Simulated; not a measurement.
# MgHg2F3: a trial structure relaxed, part 3 of 3

The task: take a trial cell of MgHg2F3 to zero force and stress.

DFT PBE, scalar-relativistic, plane waves, PAW. Earlier steps stand in the parts before.

## (4) Changing settings: ecutwfc 600 eV, mp_grid.grid [4, 4, 3], occupations.method methfessel_paxton, occupations.width 0.2

The input, input.yaml:

```yaml
crystal:
  lattice:
    - [5.6163617973, 0.0, 0.0]
    - [-2.8081808986, 4.8639119933, 0.0]
    - [0.0, 0.0, 3.9199119101]
  atoms:
    - { symbol: Mg, position: [0.0, 0.0, 0.0] }
    - { symbol: Hg, position: [0.3333333333, 0.6666666667, 0.0] }
    - { symbol: Hg, position: [0.6666666667, 0.3333333333, 0.0] }
    - { symbol: F, position: [0.5, 0.0, 0.5] }
    - { symbol: F, position: [0.5, 0.5, 0.5] }
    - { symbol: F, position: [0.0, 0.5, 0.5] }
basis:
  ecutwfc: "600 eV"
kpoints:
  mp_grid: { grid: [4, 4, 3] }
hamiltonian:
  xc: pbe
scf:
  occupations: { method: methfessel_paxton, width: 0.2 }
output:
  forces: true
  eigenvalues: true
  stress: true
```

Command:

```console
$ dft run input.yaml --threads 1 --pin off --max-ram 2048MiB --backend cpu --events-out ev --progress --plain --runs-dir out
```

Output, shortened:

```text
Warning: RAYON_NUM_THREADS=1 ignored (pool sized by the plan → 1); use --threads N
[...]
Pseudopotentials: kind: paw
Pseudopotential: Mg, paw, valence charge 10, recommended cutoff 420 eV (normal), Mg.paw
Pseudopotential: Hg, paw, valence charge 20, recommended cutoff 420 eV (normal), Hg.paw
Pseudopotential: F, paw, valence charge 7, recommended cutoff 420 eV (normal), F.paw
Functional definition: PBE
[...]
Crystal: 6 atoms, lattice volume = 107.082 Å³
[...]
  atom   3  Hg     0.00000000     0.00000000     0.00000000
  atom   4  F      0.00000000     0.00000000     0.00000000
  atom   5  F      0.00000000     0.00000000     0.00000000
  atom   6  F      0.00000000    -0.00000000     0.00000000
[...]
--- Stress (GPa, compression-positive) ---
        0.173430      -0.000000       0.000000
       -0.000000       0.173430       0.000000
        0.000000       0.000000      -0.702025
  P = ⅓ Tr σ = -0.1184 GPa (-1.184 kbar)
--- Band table (eV; the first three rows and the last of 8) ---
[...]
```

It took 2.6 s on 1 thread of Arm Neoverse V2, shared host; peak memory 0.39 GiB.

```
    run     ending        energy change  pressure (GPa)  gap (eV)  force (eV/Å)  cycles     time
 step 3  converged                    0             0.0      0.00          0.00       -  3.4 min
variant  converged  -3.8 meV/atom (σ→0)            -0.1      0.00          0.00       7    2.6 s
```

Changing the cutoff, k-point mesh and smearing moves the energy by -3.8 meV/atom (σ→0 values). More than one kind of setting changed, and this run alone doesn't tell their shares apart. These settings are too coarse to quote as the system's properties.

## (5) Summary of results

This closing draws on all 3 parts. Changes of volume or cell count from the first structure of part 1.

| quantity | value |
| --- | --- |
| symmetry at the end (tolerance 0.05 Å) | space group P6/mmm (No. 191) |
| conventional cell | a = 5.616 Å, b = 5.616 Å, c = 3.920 Å, α = 90.00°, β = 90.00°, γ = 120.00° |
| volume | 17.85 Å³/atom |
| energy over the elements (uncorrected; H, N, O, F and Cl as molecules) | -0.87 eV/atom |
| gap on the mesh | none (metal) |

What this shows: The space group P6/mmm (No. 191) is kept, and the volume per atom shrinks by 2.0 % from the first guess. It lies below the elements, which doesn't yet make it stable: competing phases were not computed in this session. No finished test with a distortion of lower symmetry is shown, so the end may be a saddle point. The runs treat Hg without spin-orbit coupling. Spin polarisation is off in the runs that give these values; a magnetic solution could lie lower.
